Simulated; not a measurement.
# TiGe: what a guessed cell relaxes into, part 2 of 2

Where does this trial cell of TiGe go when cell and atoms are let free?

DFT PBE, scalar-relativistic, plane waves, PAW. The steps go on from the part before.

## Step 4: Final relaxation

The end of the coarse run is made exact in the group found at a tolerance of 0.06 Å and reduced to its primitive cell.

The input, input.yaml:

```yaml
crystal:
  lattice:
    - [0.0, 2.9176795516, 2.9176795516]
    - [2.9176795516, 0.0, 2.9176795516]
    - [2.9176795516, 2.9176795516, 0.0]
  atoms:
    - { symbol: Ti, position: [0.25, 0.25, 0.25] }
    - { symbol: Ge, position: [0.0, 0.0, 0.0] }
basis:
  ecutwfc: 420
kpoints:
  mp_grid: { grid: [10, 10, 10] }
hamiltonian:
  xc: pbe
scf:
  occupations: { method: gaussian, width: 0.01 }
output:
  forces: true
  stress: true
  eigenvalues: true
relax:
  adjacent_minimum: "off"
  f_tol: 0.01
  max_steps: 80
  cell: { stress_tol: 0.05 }
```

Run with:

```sh
$ dft run input.yaml --threads 1 --pin off --max-ram 2560MiB --backend cpu --events-out ev --progress --plain --runs-dir out
```

Standard output, shortened:

```text
Warning: RAYON_NUM_THREADS=1 ignored (pool sized by the plan → 1); use --threads N
[...]
Pseudopotentials: kind: paw
Pseudopotential: Ti, paw, valence charge 12, recommended cutoff 420 eV (normal), Ti.paw
Pseudopotential: Ge, paw, valence charge 14, recommended cutoff 420 eV (normal), Ge.paw
Functional definition: PBE
[...]
Crystal: 2 atoms, lattice volume = 49.676 Å³
Basis set: ecut = 420 eV, 941 PW (Γ), exchange–correlation on 60×60×60 points (8 copies of the dense FFT grid, shifted against one another)
Bands: 17, of which v1, the nominal top of the filled ones, is band 13 counted from 1 (12 counted from 0)
Symmetry: 24 space group operations
Space group: F-43m (ITA 216), of the structure as read, at distance tolerance 3.7e-5 Å
k-points: 47 of 1000 (time reversal used)
[...]
--- Stress (GPa, compression-positive) ---
        0.006213      -0.000000      -0.000000
       -0.000000       0.006213      -0.000000
       -0.000000      -0.000000       0.006213
  P = ⅓ Tr σ = 0.0062 GPa (0.062 kbar)
--- Band table (eV; the first three rows and the last of 47) ---
  k-point 0: bands = ["-49.9669", "-26.2253", "-26.2253", "-26.2253", "-15.8912", "-15.8912", "-15.8912", "-15.8804", "-15.8804", "-1.5461", "6.0937", "6.0937", "6.0937", "8.1301", "8.1301", "11.8826", "13.1790"]
[...]
--- Relaxed structure (2 steps of the walk, 2 accepted, 1 SCFs on fresh bases) ---
  F+E_penalty+E_count = -6793.81085467 eV   max|allowed force component| = 1.661e-16 eV/Å   (the final SCF, on the basis selected at the relaxed cell)
  cell:  # Å, volume = 49.9441 Å³
    - [7.897826650988165e-34, 2.922926748141381, 2.922926748141381]
    - [2.922926748141381, 2.0636256733227143e-33, 2.922926748141381]
    - [2.922926748141381, 2.922926748141381, 2.3948248554609275e-33]
  atoms:
    - { symbol: Ti, position: [0.25, 0.25, 0.25] }
    - { symbol: Ge, position: [-6.49088112141116e-34, 7.371000595500809e-34, 6.710910989933571e-34] }
```

Run time: 11 s. Hardware: 1 thread of Intel Xeon 6975P-C (Granite Rapids), shared host; peak memory 0.44 GiB.

The steps of the relaxation:

```
step  E - E(step 1) (eV/cell)  largest force component (eV/Å)  pressure (GPa)  volume (Å³)
   1                   0.0000                          0.0000            0.34        49.68
   2                  -0.0003                          0.0000            0.01        49.94
   3                  -0.0003                          0.0000            0.01        49.94
```

Step 1 is the start. Step 3 repeats the geometry before it on a plane-wave basis chosen anew for that cell, so its energy need not be comparable with the rows above.

Lengths and angles in the start's conventional setting:

|  | before | after | change |
| --- | --- | --- | --- |
| a (Å) | 5.835 | 5.846 | +0.2 % |
| b (Å) | 5.835 | 5.846 | +0.2 % |
| c (Å) | 5.835 | 5.846 | +0.2 % |
| volume (Å³/atom) | 24.84 | 24.97 | +0.5 % |
| shortest distance (Å) | 2.527 | 2.531 | +0.2 % |
| space group (0.01 Å) | F-43m | F-43m | same |

Forces and stress were held to the start's 24 operations: a distortion of lower symmetry was not tested.

## Step 5: Variant: ecutwfc 450 eV, accuracy medium

The input, input.yaml:

```yaml
crystal:
  lattice:
    - [0.0, 2.9229267481, 2.9229267481]
    - [2.9229267481, 0.0, 2.9229267481]
    - [2.9229267481, 2.9229267481, 0.0]
  atoms:
    - { symbol: Ti, position: [0.25, 0.25, 0.25] }
    - { symbol: Ge, position: [0.0, 0.0, 0.0] }
basis:
  ecutwfc: "450 eV"
kpoints:
  mp_grid: { grid: [10, 10, 10] }
hamiltonian:
  xc: pbe
scf:
  occupations: { method: gaussian, width: 0.01 }
output:
  forces: true
  eigenvalues: true
  stress: true
accuracy: medium
```

Run with:

```sh
$ dft run input.yaml --threads 1 --pin off --max-ram 2560MiB --backend cpu --events-out ev --progress --plain --runs-dir out
```

Standard output, shortened:

```text
Warning: RAYON_NUM_THREADS=1 ignored (pool sized by the plan → 1); use --threads N
[...]
Pseudopotentials: kind: paw
Pseudopotential: Ti, paw, valence charge 12, recommended cutoff 420 eV (normal), Ti.paw
Pseudopotential: Ge, paw, valence charge 14, recommended cutoff 420 eV (normal), Ge.paw
Functional definition: PBE
[...]
Crystal: 2 atoms, lattice volume = 49.944 Å³
Basis set: ecut = 450 eV, 1067 PW (Γ), exchange–correlation on 60×60×60 points (8 copies of the dense FFT grid, shifted against one another)
Bands: 17, of which v1, the nominal top of the filled ones, is band 13 counted from 1 (12 counted from 0)
Symmetry: 24 space group operations
Space group: F-43m (ITA 216), of the structure as read, at distance tolerance 3.7e-5 Å
k-points: 47 of 1000 (time reversal used)
[...]
SCF iter   1: F=—  HF=-6793.814811 eV  |F-HF|=—  |Δ(HF+E_count)|=         —  Δρ=6.07e-3  dr2=2.90e-2  ethr=1.77e-3  ⟨swp⟩=5.5  Hψ=3494  notcnv=0
[...]
SCF iter   6: F=-6793.811457 eV  HF=-6793.811457 eV  |F-HF|=4.89e-9  |Δ(HF+E_count)|=   1.01e-7  Δρ=3.29e-6  dr2=2.66e-9  ethr=2.32e-10  ⟨swp⟩=2.0  Hψ=2959  notcnv=0
[...]
SCF converged after 6 iterations
Free energy (F): -6793.811457 eV
[...]
E sigma→0 (E₀):  -6793.811457 eV
Fermi energy:    7.153039 eV
[...]
--- Forces (eV/Å), atoms counted from 1 ---
  atom   1  Ti    -0.00000000     0.00000000    -0.00000000
  atom   2  Ge    -0.00000000    -0.00000000     0.00000000
[...]
--- Stress (GPa, compression-positive) ---
        0.004972      -0.000000      -0.000000
        0.000000       0.004972       0.000000
       -0.000000       0.000000       0.004972
  P = ⅓ Tr σ = 0.0050 GPa (0.050 kbar)
--- Band table (eV; the first three rows and the last of 47) ---
  k-point 0: bands = ["-49.9673", "-26.2256", "-26.2256", "-26.2256", "-15.8930", "-15.8930", "-15.8930", "-15.8822", "-15.8822", "-1.5461", "6.0936", "6.0936", "6.0936", "8.1300", "8.1300", "11.8826", "13.1789"]
[...]
```

It took 2 s on 1 thread of Intel Xeon 6975P-C (Granite Rapids), shared host; peak memory 0.42 GiB.

```csv
run,ending,energy change,pressure (GPa),gap (eV),force (eV/Å),cycles,time
step 4,converged,0,0.0,0.25,0.00,-,11 s
variant,converged,-0.3 meV/atom,0.0,0.25,0.00,6,2 s
```

Changing the cutoff and accuracy level leaves the energy as it was (-0.3 meV/atom).

## Step 6: Outcome

The summary covers parts 1 to 2. Changes of volume or cell count from the first structure of part 1.

```
                              quantity                                                                      value
symmetry at the end (tolerance 0.02 Å)                                                space group F-43m (No. 216)
                     conventional cell  a = 5.846 Å, b = 5.846 Å, c = 5.846 Å, α = 90.00°, β = 90.00°, γ = 90.00°
                                volume                                                              24.97 Å³/atom
              energy over the elements                                                              +0.42 eV/atom
                       gap on the mesh                                                                    0.25 eV
```

What this shows: The space group F-43m (No. 216) is kept, and the volume per atom grows by 76.4 % from the first guess. With a positive formation energy it can't be a ground state. No finished test with a distortion of lower symmetry is shown, so the end may be a saddle point.
